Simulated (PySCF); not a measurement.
# Sn2H4O2: NMR shieldings, spin-spin couplings, relativistic core levels, part 2 of 2

PySCF 2.14.0. Atoms count from 0.

## (7) NMR shieldings: PBE0/pcJ-1 Sn:dyall-v2z, non-relativistic

Job settings and geometry (Å):

```
{"job": {"kind": "hnmr", "xc": "PBE0", "basis": {"default": "pcJ-1", "Sn": "dyall-v2z"}, "rel": "nr"}, "charge": 0, "multiplicity": 1}
Sn    -0.425997     0.513944    -1.321145
H     -0.036753     2.085626    -1.879699
H     -1.376293    -0.422245    -2.395485
O      1.156872    -0.483243    -0.584858
Sn     0.461676    -0.530014     1.301852
H      1.408150     0.382045     2.400047
H      0.064880    -2.111665     1.827291
O     -1.114306     0.479892     0.568297
```

Method: PBE0/pcJ-1 Sn:dyall-v2z GIAO NMR shielding, non-relativistic, Gaussian nuclei, gas phase.

Standard output:

```text
non-relativistic SCF
coarse grid: 36304 points
cycle   1  E = -12202.0395750335  dE = -3.443e+02  |g| = 1.006e+01  |ddm| = 3.661e+00
cycle   2  E = -12199.4380241034  dE =  2.602e+00  |g| = 4.742e+00  |ddm| = 3.849e+00
cycle   3  E = -12199.5704891603  dE = -1.325e-01  |g| = 4.456e+00  |ddm| = 4.541e+00
cycle   4  E = -12202.6816928766  dE = -3.111e+00  |g| = 6.523e-01  |ddm| = 2.080e+00
cycle   5  E = -12202.7410731045  dE = -5.938e-02  |g| = 1.791e-01  |ddm| = 4.478e-01
cycle   6  E = -12202.7452291730  dE = -4.156e-03  |g| = 7.265e-02  |ddm| = 1.737e-01
cycle   7  E = -12202.7459693002  dE = -7.401e-04  |g| = 8.053e-03  |ddm| = 4.409e-02
cycle   8  E = -12202.7459817489  dE = -1.245e-05  |g| = 2.543e-03  |ddm| = 1.009e-02
cycle   9  E = -12202.7459817306  dE =  1.838e-08  |g| = 2.743e-03  |ddm| = 3.476e-03
final grid: 71992 points
cycle  10  E = -12202.7463917991  dE =  6.616e-06  |g| = 6.614e-03  |ddm| = 6.127e-03
cycle  11  E = -12202.7463519706  dE =  3.983e-05  |g| = 1.602e-02  |ddm| = 1.470e-02
cycle  12  E = -12202.7463999331  dE = -4.796e-05  |g| = 2.003e-04  |ddm| = 1.043e-02
cycle  13  E = -12202.7463999359  dE = -2.789e-09  |g| = 1.029e-04  |ddm| = 1.707e-04
cycle  14  E = -12202.7463999366  dE = -6.949e-10  |g| = 3.759e-05  |ddm| = 6.586e-05
converged SCF energy = -12202.7463999366
check of the scalar solution
cycle   1  E = -12202.7463999367  dE = -1.220e+04  |FDS-SDF| = 3.759e-05
cycle   2  E = -12202.7463999361  dE =  5.457e-10  |FDS-SDF| = 6.300e-05
converged, E = -12202.7463999361

Field gradients (au) and densities at the nuclei (bohr^-3)
atom        Vxx        Vyy        Vzz        centre      nuclear mean
  0 Sn    -1.0064    -2.0732     3.0797      87230.532      86940.549
  1 H     -0.0574    -0.0584     0.1158          0.397          0.397
  2 H     -0.0575    -0.0584     0.1159          0.397          0.397
  3 O     -0.0924    -0.9752     1.0677        308.702        308.689
  4 Sn    -1.0069    -2.0715     3.0784      87230.531      86940.548
  5 H     -0.0574    -0.0584     0.1158          0.397          0.397
  6 H     -0.0574    -0.0583     0.1157          0.397          0.397
  7 O     -0.0938    -0.9754     1.0692        308.702        308.689

Core orbital energies (eV)
atom   shell        mean    spread
  0 Sn 1s       -28060.827   0.000
  0 Sn 2s        -4163.263   0.000
  0 Sn 3s         -810.717   0.000
  0 Sn 4s         -131.217   0.000
  0 Sn 5s          -16.893   0.000
  0 Sn 2p        -3892.205   0.028
  0 Sn 3p         -698.514   0.088
  0 Sn 4p          -93.371   0.132
  0 Sn 3d         -491.051   0.082
  0 Sn 4d          -30.589   0.211
  4 Sn 1s       -28060.827   0.000
  4 Sn 2s        -4163.263   0.000
  4 Sn 3s         -810.717   0.000
  4 Sn 4s         -131.217   0.000
  4 Sn 5s          -16.893   0.000
  4 Sn 2p        -3892.205   0.028
  4 Sn 3p         -698.514   0.088
  4 Sn 4p          -93.371   0.132
  4 Sn 3d         -491.051   0.082
  4 Sn 4d          -30.589   0.211

Shielding tensors (ppm)
atom      isotropic    diamagn.    paramagn.     s11        s22        s33       span
  0 Sn     2562.31     5089.39    -2527.08    2438.46    2570.67    2677.79     239.33
  1 H        25.36       27.50       -2.14      17.40      17.80      40.88      23.48
  2 H        25.36       27.51       -2.16      17.39      17.82      40.86      23.47
  3 O       238.20      398.77     -160.56      59.26     261.36     393.99     334.74
  4 Sn     2562.43     5089.39    -2526.96    2438.50    2570.85    2677.93     239.43
  5 H        25.36       27.50       -2.14      17.40      17.80      40.88      23.48
  6 H        25.35       27.51       -2.16      17.39      17.83      40.85      23.46
  7 O       238.20      398.57     -160.38      59.33     261.51     393.76     334.43
```

It took 2.4 min on 1 thread of Arm Neoverse V2, shared host; peak memory 1.5 GiB.

## (8) Spin-spin couplings: PBE0/pcJ-1 Sn:dyall-v2z, non-relativistic

The job, as its differences from that of step 7:

```diff
@@ -1,2 +1,2 @@
-{"job": {"kind": "hnmr", "xc": "PBE0", "basis": {"default": "pcJ-1", "Sn": "dyall-v2z"}, "rel": "nr"}, "charge": 0, "multiplicity": 1}
+{"job": {"kind": "hj", "xc": "PBE0", "basis": {"default": "pcJ-1", "Sn": "dyall-v2z"}, "rel": "nr", "atoms": [0]}, "charge": 0, "multiplicity": 1}
 Sn    -0.425997     0.513944    -1.321145
```

Level: PBE0/pcJ-1 Sn:dyall-v2z indirect spin-spin coupling, non-relativistic, Gaussian nuclei, gas phase.

Standard output:

```text
non-relativistic SCF
coarse grid: 36304 points
cycle   1  E = -12202.0395750335  dE = -3.443e+02  |g| = 1.006e+01  |ddm| = 3.661e+00
cycle   2  E = -12199.4380241034  dE =  2.602e+00  |g| = 4.742e+00  |ddm| = 3.849e+00
cycle   3  E = -12199.5704891603  dE = -1.325e-01  |g| = 4.456e+00  |ddm| = 4.541e+00
cycle   4  E = -12202.6816928766  dE = -3.111e+00  |g| = 6.523e-01  |ddm| = 2.080e+00
cycle   5  E = -12202.7410731045  dE = -5.938e-02  |g| = 1.791e-01  |ddm| = 4.478e-01
cycle   6  E = -12202.7452291730  dE = -4.156e-03  |g| = 7.265e-02  |ddm| = 1.737e-01
cycle   7  E = -12202.7459693002  dE = -7.401e-04  |g| = 8.053e-03  |ddm| = 4.409e-02
cycle   8  E = -12202.7459817489  dE = -1.245e-05  |g| = 2.543e-03  |ddm| = 1.009e-02
cycle   9  E = -12202.7459817306  dE =  1.838e-08  |g| = 2.743e-03  |ddm| = 3.476e-03
final grid: 71992 points
cycle  10  E = -12202.7463917991  dE =  6.616e-06  |g| = 6.614e-03  |ddm| = 6.127e-03
cycle  11  E = -12202.7463519706  dE =  3.983e-05  |g| = 1.602e-02  |ddm| = 1.470e-02
cycle  12  E = -12202.7463999331  dE = -4.796e-05  |g| = 2.003e-04  |ddm| = 1.043e-02
cycle  13  E = -12202.7463999359  dE = -2.789e-09  |g| = 1.029e-04  |ddm| = 1.707e-04
cycle  14  E = -12202.7463999366  dE = -6.949e-10  |g| = 3.759e-05  |ddm| = 6.586e-05
converged SCF energy = -12202.7463999366
two-component SCF
cycle   1  E = -12202.7463999366  dE = -1.220e+04  |FDS-SDF| = 3.759e-05
cycle   2  E = -12202.7463999360  dE =  5.930e-10  |FDS-SDF| = 6.300e-05
converged, E = -12202.7463999360

Indirect spin-spin couplings
  i        j     bonds      J/Hz   K/1e19 T2/J   anisotropy/Hz
  0 119Sn   1   1H    1    -1955.09      434.04      -248.3
  0 119Sn   2   1H    1    -1949.09      432.71      -248.2
  0 119Sn   3  17O    1     -277.55     -454.36       466.4
  0 119Sn   4 119Sn   2     -321.66     -190.43       -39.2
  0 119Sn   5   1H    3        0.03       -0.01        -3.8
  0 119Sn   6   1H    3        0.62       -0.14        -3.6
  0 119Sn   7  17O    1     -276.81     -453.14       464.5
```

Wall time 4.6 min (1 thread of Arm Neoverse V2, shared host); peak memory 1.3 GiB.

## (9) Shieldings side by side

```tsv
run	Sn4	Sn0	O7	O3	H5	H1	H6	time
step 3, PBE0/pcJ-1 Sn:dyall-v2z, spin–orbit	3373.7	3373.6	211.8	211.8	21.6	21.6	21.6	8.4 min
step 6, PBE0/pcJ-1 Sn:dyall-v2z, spin-free	2501.3	2501.1	193.2	193.2	24.8	24.8	24.8	2.5 min
step 7, PBE0/pcJ-1 Sn:dyall-v2z, non-relativistic	2562.4	2562.3	238.2	238.2	25.4	25.4	25.4	2.4 min
```

## (10) Results

This closing draws on all 2 parts.

```
                                                                     quantity                                           value
                                                                  point group                                             D2h
                                         rotational constants (main isotopes)                            7.46, 0.91, 0.83 GHz
energy from spin-orbit coupling (step 3, PBE0/pcJ-1 Sn:dyall-v2z, spin–orbit)                                      -1.6721 Eh
                     shieldings (step 3, PBE0/pcJ-1 Sn:dyall-v2z, spin–orbit)  Sn0 3373.6, O3 211.8, Sn4 3373.7, O7 211.8 ppm
energy from spin-orbit coupling (step 4, PBE0/pcJ-1 Sn:dyall-v2z, spin–orbit)                                      -1.6721 Eh
       largest reduced coupling (step 4, PBE0/pcJ-1 Sn:dyall-v2z, spin–orbit)       Sn0–O3: J = -370.8 Hz, K = -607·10¹⁹ T²/J
                      shieldings (step 6, PBE0/pcJ-1 Sn:dyall-v2z, spin-free)  Sn0 2501.1, O3 193.2, Sn4 2501.3, O7 193.2 ppm
               shieldings (step 7, PBE0/pcJ-1 Sn:dyall-v2z, non-relativistic)  Sn0 2562.3, O3 238.2, Sn4 2562.4, O7 238.2 ppm
 largest reduced coupling (step 8, PBE0/pcJ-1 Sn:dyall-v2z, non-relativistic)       Sn0–O3: J = -277.6 Hz, K = -454·10¹⁹ T²/J
                                                                         runs              1 failed, 0 ended on unsound input
```

In words: The start was shaken at random, so part of the energy gained undoes that. Over 5 steps the energy fell by 0.149 eV; of the close pairs, Sn0–Sn4 changed most, 2.879 to 2.959 Å. Couplings to heavy atoms from non-relativistic runs lack large relativistic terms. Sn4 (with its equivalent atoms) moves most between the runs, by 872 ppm; the labels say what changes from run to run.
